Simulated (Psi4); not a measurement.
# BPH3F3 (SMILES [BH3-][P+](F)(F)F) at BLYP/6-31G(d) (spherical functions)

What is the energy change on altering one bond length of BPH3F3 at BLYP/6-31G* (spherical functions)? 

Program for the calculation: Psi4 1.11.

6 further runs of the same task are left out: 4 that didn't finish, 2 set aside as unsound or not needed.

**1. The molecule**

The species is BPH3F3 (8 atoms), meant as a singlet with charge 0. As SMILES, `[BH3-][P+](F)(F)F`. The coordinates come from a PBE0-D4/def2-TZVP relaxation.

Bond lengths: B1–P2 1.835 Å, P2–F3 1.542 Å, P2–F4 1.542 Å, P2–F5 1.542 Å, B1–H6 1.207 Å, B1–H7 1.207 Å, B1–H8 1.207 Å. Some angles: B1–P2–F3 117.7°, B1–P2–F4 117.7°, B1–P2–F5 117.7°, F3–P2–F4 100.1°, F3–P2–F5 100.1°, F4–P2–F5 100.1°, P2–B1–H6 102.9°, P2–B1–H7 102.9°, P2–B1–H8 102.9°, H6–B1–H7 115.1°.

**2. Energy and gradient at BLYP/6-31G(d) (spherical functions)**

Contents of input.json:

```json
{
  "schema_name": "qcschema_input",
  "schema_version": 1,
  "molecule": {
    "schema_name": "qcschema_molecule",
    "schema_version": 2,
    "symbols": ["B", "P", "F", "F", "F", "H", "H", "H"],
    "geometry": [-0.15106471, 1.81060329, 0.95045665, 0.10440737, -1.25130105, -0.65701998, 0.56950676, -3.61086978, 0.98910155, -2.18437222, -2.15784047, -2.2169322, 2.22755246, -1.57438753, -2.62717285, -1.93275519, 1.50862506, 2.3432226, -0.50279943, 3.26421842, -0.77248225, 1.86954385, 2.01095206, 1.99082647],
    "molecular_charge": 0,
    "molecular_multiplicity": 1,
    "fix_symmetry": "c1",
    "fix_com": true,
    "fix_orientation": true
  },
  "driver": "gradient",
  "model": {
    "method": "blyp",
    "basis": "6-31G*"
  },
  "keywords": {
    "reference": "rks",
    "puream": true,
    "e_convergence": 1e-09,
    "d_convergence": 1e-08,
    "scf_type": "pk",
    "dft_radial_points": 99,
    "dft_spherical_points": 590,
    "scf_properties": ["LOWDIN_CHARGES", "WIBERG_LOWDIN_INDICES", "MULLIKEN_CHARGES"]
  }
}
```

Command:

```console
$ psi4 --qcschema input.json -n 1 --memory 2200MB
```

stdout:

```text
[...]
  Running in c1 symmetry.
[...]
  Nuclear repulsion =  269.858079866177320
[...]
  Multiplicity = 1
[...]
  Nalpha       = 25
  Nbeta        = 25
[...]
    Number of basis functions: 80
[...]
   @RKS iter   1:  -667.26782753593000    1.04590e-01   8.70216e-03 DIIS/ADIIS
[...]
   @RKS iter  11:  -667.52438673845734   -1.81899e-12   2.52235e-09 DIIS
[...]
  @RKS Final Energy:  -667.52438673845734
   => Energetics <=
    Nuclear Repulsion Energy =            269.8580798661773201
    One-Electron Energy =               -1459.8371451446616902
    Two-Electron Energy =                 582.3850267495971593
    DFT Exchange-Correlation Energy =     -59.9303482095702051
    Empirical Dispersion Energy =           0.0000000000000000
    VV10 Nonlocal Energy =                  0.0000000000000000
    Total Energy =                       -667.5243867384573377
[...]
 Multipole Moments:
 ------------------------------------------------------------------------------------
     Multipole            Electronic (a.u.)      Nuclear  (a.u.)        Total (a.u.)
 ------------------------------------------------------------------------------------
 L = 1.  Multiply by 2.5417464519 to convert [e a0] to [Debye]
 Dipole X            :         -5.7039638            5.7589592            0.0549955
 Dipole Y            :         68.3614787          -69.0205838           -0.6591051
 Dipole Z            :         35.8904007          -36.2364811           -0.3460805
 Magnitude           :                                                    0.7464688
[...]
  Mulliken Charges: (a.u.)
   Center  Symbol    Alpha    Beta     Spin     Total
       1     B     2.66996  2.66996  0.00000 -0.33991
       2     P     6.94576  6.94576  0.00000  1.10848
       3     F     4.62582  4.62582  0.00000 -0.25165
       4     F     4.62582  4.62582  0.00000 -0.25164
       5     F     4.62582  4.62582  0.00000 -0.25164
       6     H     0.50228  0.50228  0.00000 -0.00455
       7     H     0.50227  0.50227  0.00000 -0.00454
       8     H     0.50227  0.50227  0.00000 -0.00455
   Total alpha = 25.00000, Total beta = 25.00000, Total charge = -0.00000
[...]
  -Total Gradient:
     Atom            X                  Y                   Z
    ------   -----------------  -----------------  -----------------
       1        0.000497048812    -0.005943094670    -0.003126266571
       2        0.002915988195    -0.034933734892    -0.018334860520
       3       -0.006613763358     0.032808691111    -0.024319792050
       4        0.033092667898     0.011841448603     0.021866490755
       5       -0.030471392031     0.003486170167     0.027767904424
       6        0.001836469998    -0.001712246211    -0.002353277359
       7        0.000497139056    -0.003357240024     0.000571526021
       8       -0.001729570092    -0.002183699472    -0.002021610711
[...]
```

The result, in JSON:

```text
{
 "driver": "gradient",
 "model": {
  "method": "blyp",
  "basis": "6-31G*"
 },
 "success": true,
 "return_result": [0.0004970488119099298, -0.0059430946701984205, -0.003126266570655803, 0.0029159881953521524, -0.034933734892089896, -0.018334860520036245, -0.006613763358182728, 0.03280869111078122, -0.02431979205047774, 0.03309266789751225, 0.011841448603362587, 0.021866490754968798, -0.030471392030861494, 0.003486170166506583, 0.02776790442420768, 0.001836469998266449, -0.0017122462108463687, -0.0023532773590293488, 0.0004971390562555494, -0.003357240024374722, 0.0005715260213748075, -0.0017295700915901102, -0.0021836994717346833, -0.0020216107108251558],
 "properties": {
  "calcinfo_nbasis": 80,
  "calcinfo_nmo": 80,
  "calcinfo_nalpha": 25,
  "calcinfo_nbeta": 25,
  "calcinfo_natom": 8,
  "nuclear_repulsion_energy": 269.8580798661773,
  "return_energy": -667.5243867384573,
  "return_gradient": [0.0004970488119099298, -0.0059430946701984205, -0.003126266570655803, 0.0029159881953521524, -0.034933734892089896, -0.018334860520036245, -0.006613763358182728, 0.03280869111078122, -0.02431979205047774, 0.03309266789751225, 0.011841448603362587, 0.021866490754968798, -0.030471392030861494, 0.003486170166506583, 0.02776790442420768, 0.001836469998266449, -0.0017122462108463687, -0.0023532773590293488, 0.0004971390562555494, -0.003357240024374722, 0.0005715260213748075, -0.0017295700915901102, -0.0021836994717346833, -0.0020216107108251558],
  "scf_one_electron_energy": -1459.8371451446617,
  "scf_two_electron_energy": 582.3850267495972,
  "scf_xc_energy": -59.930348209570205,
  "scf_dipole_moment": [0.05499546469112637, -0.6591051053194121, -0.34608047405360765],
  "scf_total_energy": -667.5243867384573,
  "scf_total_gradient": [0.0004970488119099298, -0.0059430946701984205, -0.003126266570655803, 0.0029159881953521524, -0.034933734892089896, -0.018334860520036245, -0.006613763358182728, 0.03280869111078122, -0.02431979205047774, 0.03309266789751225, 0.011841448603362587, 0.021866490754968798, -0.030471392030861494, 0.003486170166506583, 0.02776790442420768, 0.001836469998266449, -0.0017122462108463687, -0.0023532773590293488, 0.0004971390562555494, -0.003357240024374722, 0.0005715260213748075, -0.0017295700915901102, -0.0021836994717346833, -0.0020216107108251558],
  "scf_iterations": 11
 }
}
```

Run time: 22 s. Hardware: 1 thread of Intel Xeon Platinum 8259CL at 2.50GHz (Skylake/Cascade Lake), shared host; peak memory 1.1 GiB.

**3. The distorted shape: the energy at BLYP/6-31G(d) (spherical functions)**

Contents of calc.inp:

```
memory 2200 MB

molecule {
  0 1
  B
  P 1 1.834994
  F 2 1.542222 1 117.6987
  F 2 1.542227 3 100.12586 1 -128.84125
  F 2 2.3133 3 100.126 4 -102.31651
  H 1 1.207337 2 102.92326 3 -60.01517
  H 1 1.207317 6 115.14661 2 111.18907
  H 1 1.207332 7 115.14737 6 -137.6349
  symmetry c1
  no_reorient
  no_com
}

set {
  basis 6-31G*
  reference rks
  puream true
  e_convergence 1e-09
  d_convergence 1e-08
  scf_type pk
  dft_radial_points 99
  dft_spherical_points 590
}

e, wfn = energy("blyp", return_wfn=True)
```

Command:

```console
$ psi4 -n 1 calc.inp calc.out
```

calc.out:

```text
[...]
  Running in c1 symmetry.
[...]
  Nuclear repulsion =  244.571848191803156
[...]
  Multiplicity = 1
[...]
  Nalpha       = 25
  Nbeta        = 25
[...]
    Number of basis functions: 80
[...]
   @RKS iter   1:  -667.10543418198347   -1.36247e-01   9.75570e-03 DIIS/ADIIS
[...]
   @RKS iter  14:  -667.42468912961067   -1.81899e-12   2.69496e-09 DIIS
[...]
    Orbital Energies [Eh]
    ---------------------
    Doubly Occupied:
       1A    -76.603397     2A    -24.399652     3A    -24.399613
       4A    -24.245558     5A     -6.519695     6A     -6.514631
       7A     -4.743009     8A     -4.741267     9A     -4.736795
      10A     -1.215066    11A     -1.178114    12A     -0.955414
      13A     -0.659922    14A     -0.544262    15A     -0.541727
      16A     -0.497361    17A     -0.466330    18A     -0.448174
      19A     -0.432548    20A     -0.374102    21A     -0.322859
      22A     -0.318360    23A     -0.307402    24A     -0.263449
      25A     -0.263305
[...]
  @RKS Final Energy:  -667.42468912961067
   => Energetics <=
    Nuclear Repulsion Energy =            244.5718481918031557
    One-Electron Energy =               -1409.8226947431326153
    Two-Electron Energy =                 557.5906730170704577
    DFT Exchange-Correlation Energy =     -59.7645155953516820
    Empirical Dispersion Energy =           0.0000000000000000
    VV10 Nonlocal Energy =                  0.0000000000000000
    Total Energy =                       -667.4246891296106696
[...]
 Multipole Moments:
 ------------------------------------------------------------------------------------
     Multipole            Electronic (a.u.)      Nuclear  (a.u.)        Total (a.u.)
 ------------------------------------------------------------------------------------
 L = 1.  Multiply by 2.5417464519 to convert [e a0] to [Debye]
 Dipole X            :          0.5583935            0.3494677            0.9078612
 Dipole Y            :         -0.3222557           -0.2018290           -0.5240847
 Dipole Z            :          6.0849967           -6.1463388           -0.0613421
 Magnitude           :                                                    1.0500665
[...]
```

Wall time 16 s (1 thread of Intel Xeon Platinum 8259CL at 2.50GHz (Skylake/Cascade Lake), shared host); peak memory 1.1 GiB.

**4. Summary of results**

At BLYP/6-31G* (spherical functions):

```
                                                         quantity          value
                                        first shape: total energy  -667.52439 Eh
                                       first shape: dipole moment         1.90 D
                                         first shape: HOMO energy       -7.93 eV
                                         first shape: LUMO energy       -0.26 eV
                                       first shape: HOMO–LUMO gap        7.67 eV
                            first shape: largest force on an atom     2.129 eV/Å
                                    distorted shape: total energy  -667.42469 Eh
                                   distorted shape: dipole moment         2.67 D
                                     distorted shape: HOMO energy       -7.16 eV
                                     distorted shape: LUMO energy       -4.49 eV
                                   distorted shape: HOMO–LUMO gap        2.68 eV
energy change with the P2–F5 bond stretched from 1.542 to 2.313 Å       2.713 eV
```

**Reading.** With the P2–F5 bond stretched from 1.542 to 2.313 Å the energy rises by 2.71 eV (262 kJ/mol). The first shape isn't relaxed at this level, so the change isn't measured from a minimum. The largest force (first shape) is 2.13 eV/Å: the shape isn't a stationary point for this species at this level.
